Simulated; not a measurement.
# Ga3Ir: the cost of one run

Method: DFT PBE, scalar-relativistic, plane waves, PAW.

## 1. Starting point

Symmetry: Pm-3m, No. 221, cubic system. The conventional cell has a = 4.113 Å, b = 4.113 Å, c = 4.113 Å, α = 90.00°, β = 90.00°, γ = 90.00°. Around Ga (site symmetry 4/mmm) lie 8 Ga at 2.91 Å and 4 Ir at 2.91 Å. Ir (site symmetry m-3m) has 12 Ga at 2.91 Å as nearest neighbours.

As a file:

```
Ga Ir
1.0
     4.11280    0.00000    0.00000
     0.00000    4.11280    0.00000
     0.00000    0.00000    4.11280
Ga Ir
3 1
Cartesian
  0.0000 2.0564 2.0564
  2.0564 0.0000 2.0564
  2.0564 2.0564 0.0000
  0.0000 0.0000 0.0000
```

(A quick probe on a coarse mesh, which set the mesh and smearing, is not shown.)

## 3. Coarse relaxation

Input file input.yaml:

```yaml
crystal:
  lattice:
    - [4.112796288, 0.0, 0.0]
    - [0.0, 4.112796288, 0.0]
    - [0.0, 0.0, 4.112796288]
  atoms:
    - { symbol: Ga, position: [0.0, 0.5, 0.5] }
    - { symbol: Ga, position: [0.5, 0.0, 0.5] }
    - { symbol: Ga, position: [0.5, 0.5, 0.0] }
    - { symbol: Ir, position: [0.0, 0.0, 0.0] }
basis:
  ecutwfc: 420
kpoints:
  mp_grid: { grid: [4, 4, 4] }
hamiltonian:
  xc: pbe
scf:
  occupations: { method: gaussian, width: 0.1 }
  lower_state_search: "off"
output:
  forces: true
  stress: true
  eigenvalues: true
relax:
  adjacent_minimum: "off"
  f_tol: 0.04
  max_steps: 70
  cell: { stress_tol: 0.4 }
```

Run with:

```console
> dft run input.yaml --threads 1 --pin off --max-ram 2560MiB --backend cpu --events-out ev --progress --plain --runs-dir out
```

Q: Estimate wall time and peak memory on 1 thread of Arm Neoverse V1, shared host.

About 8.3 s, with a peak of 0.33 GiB.
